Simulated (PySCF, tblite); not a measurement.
# C₅H₁₆BNSi: geometry, infrared bands and NMR shifts

Aim: predict the infrared bands and NMR shifts of C₅H₁₆BNSi (`[BH3-][N@H+]([SiH2]C=C)C(C)C`).

The runs use tblite 0.8.0 and PySCF 2.14.0, with density-fitted response routines of our own; the level of theory stands in each step. All values are computed, except where a source is named. Atoms count from 0, in the outputs and in this text.

**1. Starting geometry**

24 atoms, charge 0, multiplicity 1; geometry from: force field or distance geometry start.

Bonds of the start (Å): B0–N1 1.53, N1–Si2 1.77, Si2–C3 1.83, C3–C4 1.34, N1–C5 1.43, C5–C6 1.51, C5–C7 1.51, B0–H8 1.18, B0–H9 1.22, B0–H10 1.18, N1–H11 1.07, Si2–H12 1.47, Si2–H13 1.49, C3–H14 1.10, C4–H15 1.07, C4–H16 1.08, C5–H17 1.11, C6–H18 1.13, C6–H19 1.11, C6–H20 1.10, C7–H21 1.08, C7–H22 1.13, C7–H23 1.12.

**2. Geometry optimisation with GFN2-xTB**

What the job is given:

```
{"job": {"kind": "relax", "xc": "GFN2-xTB", "basis": "xTB"}, "charge": 0, "multiplicity": 1}
B     -0.010500    -1.511300     0.963300
N     -0.429400    -0.890900    -0.371000
Si     1.015300    -0.404300    -1.266500
C      2.467400    -0.253500    -0.170800
C      3.033300     0.934000     0.062300
C     -1.462300     0.098700    -0.269300
C     -2.145700     0.158100     1.077100
C     -1.033900     1.504900    -0.608500
H      0.059900    -0.754200     1.868300
H     -0.797000    -2.395000     1.258400
H      1.046300    -2.021600     0.829600
H     -0.868500    -1.699000    -0.908100
H      0.798200     0.816400    -2.057800
H      1.293000    -1.464800    -2.279400
H      2.873400    -1.153800     0.323500
H      2.677700     1.848400    -0.376300
H      3.896500     0.991800     0.715800
H     -2.271000    -0.164000    -0.989600
H     -2.984700     0.901500     0.939800
H     -1.520100     0.600200     1.885300
H     -2.607000    -0.789200     1.394200
H     -0.003000     1.756300    -0.427600
H     -1.641000     2.189200     0.060400
H     -1.398400     1.721800    -1.645500
```

Run with:

```bash
OMP_NUM_THREADS=1 python probes_run.py task.json out
```

One launch serves the whole session: the jobs run in the order shown.

Log:

```text
step      E/eV     max force
  0    -671.65294    2.549
  1    -672.03322    1.346
  2    -672.14663    0.945
  3    -672.23584    0.776
  4    -672.31473    0.530
  5    -672.37473    0.483
  6    -672.40898    0.453
  7    -672.44420    0.369
  8    -672.47362    0.384
  9    -672.49676    0.349
 10    -672.51471    0.308
 11    -672.52942    0.279
 12    -672.54404    0.285
 13    -672.56176    0.339
 14    -672.58007    0.473
 15    -672.59663    0.475
 16    -672.61152    0.324
 17    -672.62299    0.214
 18    -672.62965    0.188
 19    -672.63628    0.288
 20    -672.64475    0.321
 21    -672.65324    0.262
 22    -672.66008    0.156
 23    -672.66523    0.142
 24    -672.67058    0.213
 25    -672.67682    0.254
 26    -672.68271    0.199
 27    -672.68730    0.142
 28    -672.69130    0.160
 29    -672.69595    0.184
 30    -672.70128    0.193
 31    -672.70589    0.144
 32    -672.70910    0.114
 33    -672.71199    0.145
 34    -672.71534    0.159
 35    -672.71886    0.159
 36    -672.72238    0.119
 37    -672.72620    0.129
 38    -672.72947    0.162
 39    -672.73538    0.202
 40    -672.74197    0.219
 41    -672.74740    0.155
 42    -672.75167    0.190
 43    -672.75702    0.203
 44    -672.76345    0.225
 45    -672.77126    0.305
 46    -672.78152    0.280
 47    -672.79767    0.358
 48    -672.80771    0.244
 49    -672.82201    0.266
 50    -672.83302    0.219
 51    -672.84351    0.209
 52    -672.85934    0.275
 53    -672.86847    0.206
 54    -672.87799    0.162
 55    -672.88503    0.183
 56    -672.89394    0.202
 57    -672.90090    0.228
 58    -672.90712    0.192
 59    -672.91209    0.145
 60    -672.91846    0.116
 61    -672.92210    0.139
 62    -672.92920    0.159
 63    -672.93463    0.174
 64    -672.93924    0.115
 65    -672.94215    0.114
 66    -672.94517    0.128
 67    -672.94877    0.170
 68    -672.95267    0.186
 69    -672.95623    0.131
 70    -672.95923    0.107
 71    -672.96201    0.114
 72    -672.96515    0.148
 73    -672.96897    0.167
 74    -672.97277    0.106
 75    -672.97564    0.103
 76    -672.97766    0.084
 77    -672.97975    0.108
 78    -672.98241    0.113
 79    -672.98561    0.125
 80    -672.98902    0.137
 81    -672.99214    0.131
 82    -672.99483    0.109
 83    -672.99715    0.086
 84    -672.99912    0.075
 85    -673.00078    0.069
 86    -673.00207    0.068
 87    -673.00302    0.060
 88    -673.00389    0.057
 89    -673.00514    0.059
 90    -673.00698    0.077
 91    -673.00878    0.090
 92    -673.01029    0.087
 93    -673.01158    0.100
 94    -673.01300    0.090
 95    -673.01453    0.073
 96    -673.01572    0.063
 97    -673.01650    0.056
 98    -673.01712    0.052
 99    -673.01781    0.061
100    -673.01873    0.065
101    -673.01962    0.063
102    -673.02032    0.072
103    -673.02095    0.080
104    -673.02165    0.076
105    -673.02249    0.069
106    -673.02336    0.087
107    -673.02419    0.069
108    -673.02498    0.058
109    -673.02584    0.056
110    -673.02678    0.069
111    -673.02774    0.067
112    -673.02858    0.061
113    -673.02919    0.057
114    -673.02980    0.047
115    -673.03036    0.046
116    -673.03096    0.050
117    -673.03147    0.055
118    -673.03205    0.051
119    -673.03261    0.055
120    -673.03325    0.057
121    -673.03397    0.058
122    -673.03484    0.064
123    -673.03570    0.054
124    -673.03653    0.074
125    -673.03725    0.086
126    -673.03804    0.077
127    -673.03864    0.071
128    -673.03913    0.050
129    -673.03955    0.051
130    -673.03989    0.042
131    -673.04019    0.051
132    -673.04048    0.042
133    -673.04081    0.043
134    -673.04113    0.040
135    -673.04141    0.037
136    -673.04165    0.036
137    -673.04189    0.029
138    -673.04215    0.040
139    -673.04249    0.042
140    -673.04288    0.059
141    -673.04331    0.068
142    -673.04368    0.052
143    -673.04410    0.043
144    -673.04452    0.049
145    -673.04494    0.050
146    -673.04528    0.051
147    -673.04557    0.060
148    -673.04588    0.049
149    -673.04624    0.046
150    -673.04660    0.036
151    -673.04694    0.044
152    -673.04728    0.036
153    -673.04761    0.045
154    -673.04795    0.043
155    -673.04805    0.104
156    -673.04847    0.035
157    -673.04866    0.030
158    -673.04898    0.028
159    -673.04918    0.033
160    -673.04958    0.043
161    -673.05001    0.038
162    -673.05048    0.037
163    -673.05081    0.044
164    -673.05110    0.043
165    -673.05133    0.052
166    -673.05158    0.031
167    -673.05181    0.028
168    -673.05209    0.044
169    -673.05231    0.038
170    -673.05252    0.039
171    -673.05270    0.033
172    -673.05291    0.033
173    -673.05316    0.039
174    -673.05340    0.034
175    -673.05358    0.036
176    -673.05372    0.040
177    -673.05385    0.033
178    -673.05397    0.027
179    -673.05411    0.028
180    -673.05419    0.031
181    -673.05437    0.036
182    -673.05456    0.033
183    -673.05479    0.040
184    -673.05503    0.038
185    -673.05530    0.039
186    -673.05559    0.037
187    -673.05586    0.029
188    -673.05610    0.034
189    -673.05624    0.041
190    -673.05644    0.028
191    -673.05659    0.024
192    -673.05678    0.022
193    -673.05688    0.027
194    -673.05705    0.031
195    -673.05720    0.026
196    -673.05734    0.028
197    -673.05746    0.027
198    -673.05757    0.018
199    -673.05767    0.019
200    -673.05774    0.016
201    -673.05780    0.024
202    -673.05785    0.024
203    -673.05790    0.019
204    -673.05795    0.017
205    -673.05801    0.018
206    -673.05808    0.020
207    -673.05817    0.018
208    -673.05827    0.019
209    -673.05835    0.020
210    -673.05842    0.025
211    -673.05848    0.020
212    -673.05853    0.009
```

Along the way: (not every step is listed)

```tsv
step	energy from step 0 (eV)	largest force (eV/Å)
0	0.0000	2.5487
1	-0.3803	1.3456
2	-0.4937	0.9453
3	-0.5829	0.7755
4	-0.6618	0.5304
5	-0.7218	0.4830
6	-0.7560	0.4529
7	-0.7913	0.3693
8	-0.8207	0.3839
27	-1.0344	0.1423
46	-1.1286	0.2803
65	-1.2892	0.1138
84	-1.3462	0.0752
103	-1.3680	0.0798
122	-1.3819	0.0645
141	-1.3904	0.0677
160	-1.3966	0.0429
179	-1.4012	0.0277
198	-1.4046	0.0185
207	-1.4052	0.0184
208	-1.4053	0.0188
209	-1.4054	0.0202
210	-1.4055	0.0246
211	-1.4055	0.0199
212	-1.4056	0.0092
```

Close pairs (by a distance rule), those that changed most:

```tsv
bond	before (Å)	after (Å)	change (Å)
B0–N1	1.530	1.674	+0.144
N1–H11	1.065	1.014	-0.051
Si2–C3	1.825	1.875	+0.049
C7–H22	1.133	1.087	-0.046
C6–H18	1.129	1.087	-0.042
N1–C5	1.434	1.475	+0.041
C7–H23	1.120	1.088	-0.033
Si2–H13	1.493	1.463	-0.029
```

The next job starts from the end point, and lists it.

**3. Harmonic vibrations with GFN2-xTB**

What the job is given:

```
{"job": {"kind": "ir", "xc": "GFN2-xTB", "basis": "xTB"}, "charge": 0, "multiplicity": 1}
B      0.026356    -1.552433     1.159305
N     -0.459075    -0.816122    -0.263319
Si     0.969078    -0.560892    -1.324283
C      2.342684     0.293051    -0.376754
C      3.308549     1.011917    -0.930415
C     -1.413297     0.304903    -0.166453
C     -2.649255    -0.101574     0.628214
C     -0.758307     1.533231     0.450376
H      0.312322    -0.711766     1.950442
H     -0.874739    -2.245211     1.520777
H      0.981869    -2.206813     0.845670
H     -0.980706    -1.595519    -0.649548
H      0.471715     0.286249    -2.425230
H      1.307337    -1.879688    -1.859962
H      2.346541     0.147540     0.695983
H      3.354422     1.179581    -1.994885
H      4.096338     1.467098    -0.349833
H     -1.729547     0.562272    -1.191118
H     -3.374677     0.708565     0.627138
H     -2.371912    -0.328369     1.652759
H     -3.117537    -0.983623     0.194982
H     -0.394974     1.293801     1.444496
H     -1.483466     2.340063     0.524963
H      0.078546     1.873503    -0.155748
```

Log:

```text
mode    cm-1     km/mol
  1      37.9      0.58
  2      70.6      0.33
  3      94.0      1.36
  4     136.6      5.46
  5     184.3      2.38
  6     209.5      1.44
  7     217.7      0.30
  8     227.0     13.11
  9     256.3     12.80
 10     282.7      4.06
 11     297.2      2.53
 12     360.0      9.36
 13     418.5      5.02
 14     430.6     12.35
 15     483.7     19.34
 16     547.0     14.83
 17     563.8    113.58
 18     597.8      1.27
 19     702.6    123.74
 20     744.4     71.53
 21     755.8    268.82
 22     799.4    218.05
 23     851.2      3.45
 24     901.1     51.42
 25     921.9     12.55
 26     930.2     64.63
 27     943.7      2.24
 28     977.6      2.04
 29    1004.4     34.92
 30    1013.4     21.92
 31    1020.9     38.07
 32    1027.1     23.05
 33    1124.5     13.57
 34    1157.1    149.61
 35    1166.7    140.39
 36    1195.2     65.07
 37    1250.1      3.89
 38    1264.0     80.15
 39    1268.4     73.62
 40    1274.5     19.51
 41    1342.7     20.01
 42    1360.5      8.75
 43    1399.4     16.02
 44    1412.4     11.83
 45    1418.4      2.13
 46    1480.0      0.79
 47    1484.4      1.16
 48    1492.2      4.45
 49    1499.2      6.38
 50    1663.0     21.18
 51    2166.8    356.17
 52    2272.5    212.93
 53    2363.5    355.09
 54    2432.9    311.15
 55    2468.6    150.81
 56    2838.4     83.28
 57    3024.4     40.29
 58    3028.9     32.73
 59    3036.9     11.02
 60    3041.9     56.48
 61    3049.1      5.39
 62    3066.3      3.43
 63    3071.6     12.07
 64    3078.4     28.90
 65    3099.5     41.50
 66    3372.7      2.90
```

The strongest bands and the atoms that carry them (share of the mass-weighted mode):

```tsv
cm⁻¹	km/mol	atoms
756	268.8	Si2 34 %, H12 18 %, H13 17 %, C3 12 %
799	218.1	H12 51 %, H13 39 %
1157	149.6	C5 29 %, H19 11 %, H17 10 %
2167	356.2	H12 95 %
2272	212.9	H13 95 %
2364	355.1	H10 86 %
2433	311.1	H9 77 %, H8 12 %
2469	150.8	H8 79 %, H9 13 %
```

**4. Shielding tensors: PBE0/pcSseg-1**

The job, as its differences from that of step 3:

```diff
@@ -1,2 +1,2 @@
-{"job": {"kind": "ir", "xc": "GFN2-xTB", "basis": "xTB"}, "charge": 0, "multiplicity": 1}
+{"job": {"kind": "nmr", "xc": "PBE0", "basis": "pcSseg-1"}, "charge": 0, "multiplicity": 1}
 B      0.026356    -1.552433     1.159305
```

Method: GIAO PBE0/pcSseg-1 NMR shielding, non-relativistic, gas phase.

Log:

```text
coarse grid: 19128 points
cycle   1  E = -568.5948717349  dE =  5.551e-01  |g| = 5.219e-01  |ddm| = 4.118e+00
cycle   2  E = -568.5984794799  dE = -3.608e-03  |g| = 5.278e-01  |ddm| = 1.101e+00
cycle   3  E = -568.6749530970  dE = -7.647e-02  |g| = 5.186e-02  |ddm| = 5.656e-01
cycle   4  E = -568.6753094740  dE = -3.564e-04  |g| = 3.713e-02  |ddm| = 7.429e-02
cycle   5  E = -568.6756563476  dE = -3.469e-04  |g| = 8.314e-03  |ddm| = 3.267e-02
cycle   6  E = -568.6756737928  dE = -1.745e-05  |g| = 2.016e-03  |ddm| = 8.664e-03
cycle   7  E = -568.6756748836  dE = -1.091e-06  |g| = 3.933e-04  |ddm| = 2.157e-03
final grid: 176120 points
cycle   8  E = -568.7228588277  dE = -8.861e-05  |g| = 9.690e-03  |ddm| = 5.082e-02
cycle   9  E = -568.7228536988  dE =  5.129e-06  |g| = 1.076e-02  |ddm| = 1.860e-02
cycle  10  E = -568.7228837561  dE = -3.006e-05  |g| = 1.190e-03  |ddm| = 1.009e-02
cycle  11  E = -568.7228840457  dE = -2.896e-07  |g| = 3.999e-04  |ddm| = 1.276e-03
cycle  12  E = -568.7228840789  dE = -3.320e-08  |g| = 1.148e-04  |ddm| = 3.712e-04
cycle  13  E = -568.7228840819  dE = -2.985e-09  |g| = 4.474e-05  |ddm| = 1.469e-04
cycle  14  E = -568.7228840824  dE = -4.925e-10  |g| = 1.015e-05  |ddm| = 4.216e-05
converged SCF energy = -568.7228840824

GIAO shielding tensors (ppm)
atom      isotropic    diamagn.    paramagn.     s11        s22        s33       span
  0 B      128.431     193.160     -64.728    114.979    119.838    150.477     35.498
  1 N      220.130     325.428    -105.298    188.914    216.961    254.514     65.600
  2 Si     375.336     882.729    -507.393    328.547    366.346    431.116    102.569
  3 C       47.619     263.189    -215.571    -72.128     37.999    176.985    249.113
  4 C       43.116     251.899    -208.783    -86.274     45.365    170.257    256.531
  5 C      134.459     245.068    -110.610    115.408    127.407    160.560     45.151
  6 C      161.891     247.309     -85.419    142.749    159.335    183.588     40.838
  7 C      168.524     250.979     -82.454    153.474    165.436    186.663     33.189
  8 H       29.672      33.694      -4.022     27.075     27.623     34.318      7.243
  9 H       29.765      32.731      -2.966     26.091     28.172     35.031      8.939
 10 H       29.842      32.169      -2.327     26.465     28.176     34.886      8.421
 11 H       29.568      35.175      -5.607     24.044     25.364     39.297     15.254
 12 H       26.884      31.941      -5.057     23.556     25.762     31.333      7.776
 13 H       26.777      30.417      -3.641     23.053     25.214     32.062      9.009
 14 H       24.547      33.926      -9.379     21.067     23.102     29.473      8.406
 15 H       25.547      30.046      -4.499     21.398     25.013     30.229      8.831
 16 H       25.091      28.296      -3.205     21.443     24.562     29.269      7.826
 17 H       28.489      33.062      -4.573     24.534     27.526     33.407      8.872
 18 H       30.708      29.239       1.469     26.132     28.402     37.589     11.458
 19 H       29.519      30.403      -0.884     25.429     29.275     33.851      8.422
 20 H       30.722      30.135       0.588     26.343     28.143     37.681     11.338
 21 H       29.690      32.918      -3.228     25.881     29.271     33.917      8.036
 22 H       30.973      31.526      -0.553     26.084     28.888     37.947     11.863
 23 H       30.583      33.635      -3.052     24.802     30.264     36.682     11.880
```

Wall time 2.5 min (1 thread of Intel Xeon at 2.50GHz, shared host); peak memory 1.1 GiB.

The references, computed at this level on geometries of the same kind, shield at (ppm): ¹H TMS 31.72, ¹³C TMS 186.9, ²⁹Si TMS 349.2, ¹⁵N NH3 267.7, ¹¹B BF3·OEt2 100.1. Their shielding less the atom's gives the shift. The references are single molecules in the gas phase, so shifts against H2O, NH3, PH3, H3PO4 or CFCl3 are not on the usual liquid scales and can be off by tens of ppm. Atoms listed in one row are averaged.

```tsv
atoms	environment	σ (ppm)	δ (ppm)	δ scaled to CDCl3
C4	terminal =CH2 carbon	43.1	143.8	138.4
C3	alkene CH	47.6	139.3	134.0
C5	sp3 CH bonded to N	134.5	52.5	49.3
C6	methyl carbon	161.9	25.0	22.5
C7	methyl carbon	168.5	18.4	16.0
H14	hydrogen on an alkene CH	24.55	7.17	6.86
H16	hydrogen on a terminal =CH2 carbon	25.09	6.63	6.35
H15	hydrogen on a terminal =CH2 carbon	25.55	6.17	5.92
H13	hydrogen on a silicon bonded to C, N	26.78	4.94	–
H12	hydrogen on a silicon bonded to C, N	26.88	4.83	–
H17	hydrogen on an sp3 CH bonded to N	28.49	3.23	3.15
H11	hydrogen on a donor nitrogen of a Lewis adduct	29.57	2.15	–
H8, H9, H10	hydrogen on a boron bonded to N	29.76	1.96	–
H18, H19, H20	hydrogen on a methyl carbon	30.32	1.40	1.43
H21, H22, H23	hydrogen on a methyl carbon	30.42	1.30	1.33
B0	boron bonded to N, 3 H	128.4	-28.4	–
N1	donor nitrogen of a Lewis adduct	220.1	47.6	–
Si2	silicon bonded to C, N, 2 H	375.3	-26.2	–
```

The scaled column applies a straight-line fit of computed shieldings to shifts measured in CDCl3 (root-mean-square error 0.16 ppm for H, 1.9 ppm for C).

Charges from the same density, by scheme (e):

```tsv
atoms	Mulliken	IAO	Hirshfeld	ESP fit
B0	-0.14	-0.41	-0.09	-0.10
N1	-0.66	-0.41	-0.09	-0.63
Si2	0.73	0.88	0.40	0.47
C3	-0.51	-0.42	-0.12	-0.15
C4	-0.13	-0.27	-0.07	-0.42
C5	-0.18	0.01	0.04	0.53
C6	-0.22	-0.42	-0.11	-0.60
C7	-0.23	-0.42	-0.12	-0.56
```

Mayer bond orders: B0–N1 0.57, N1–Si2 0.76, Si2–C3 0.92, C3–C4 1.99, N1–C5 0.86, C5–C6 1.05, C5–C7 1.04.

**5. What came out**

| quantity | value |
| --- | --- |
| strongest single infrared mode (GFN2-xTB) | 2167 cm⁻¹, 356 km/mol |
| zero-point energy (GFN2-xTB) | 125.3 kcal/mol |
| ¹³C shifts against TMS (PBE0/pcSseg-1) | 143.8, 139.3, 52.5, 25.0, 18.4 ppm |
| ¹H shifts against TMS (PBE0/pcSseg-1, means over atoms taken as alike) | 7.17, 6.63, 6.17, 4.94, 4.83, 3.23, 2.15, 1.96, 1.40, 1.30 ppm |
| ¹¹B shifts against BF3·OEt2 (PBE0/pcSseg-1) | -28.4 ppm |
| ¹⁵N shifts against NH3 (PBE0/pcSseg-1) | 47.6 ppm |
| ²⁹Si shifts against TMS (PBE0/pcSseg-1) | -26.2 ppm |

The optimisation took 212 steps and gained 1.406 eV; among the close pairs (by a distance rule), B0–N1 changed most, from 1.530 to 1.674 Å. All 66 modes are real, so the xTB geometry is a minimum. The strongest single mode, at 2167 cm⁻¹, moves mainly H12. GFN2-xTB is a fitted tight-binding method: band positions and strengths are rough. Its intensities can rank the bands wrongly. C4 (terminal =CH2 carbon) lies farthest downfield among carbon, at 143.8 ppm; an sp2 carbon of a C=C bond. H14 (hydrogen on an alkene CH) lies farthest downfield among hydrogen, at 7.17 ppm; olefinic region.
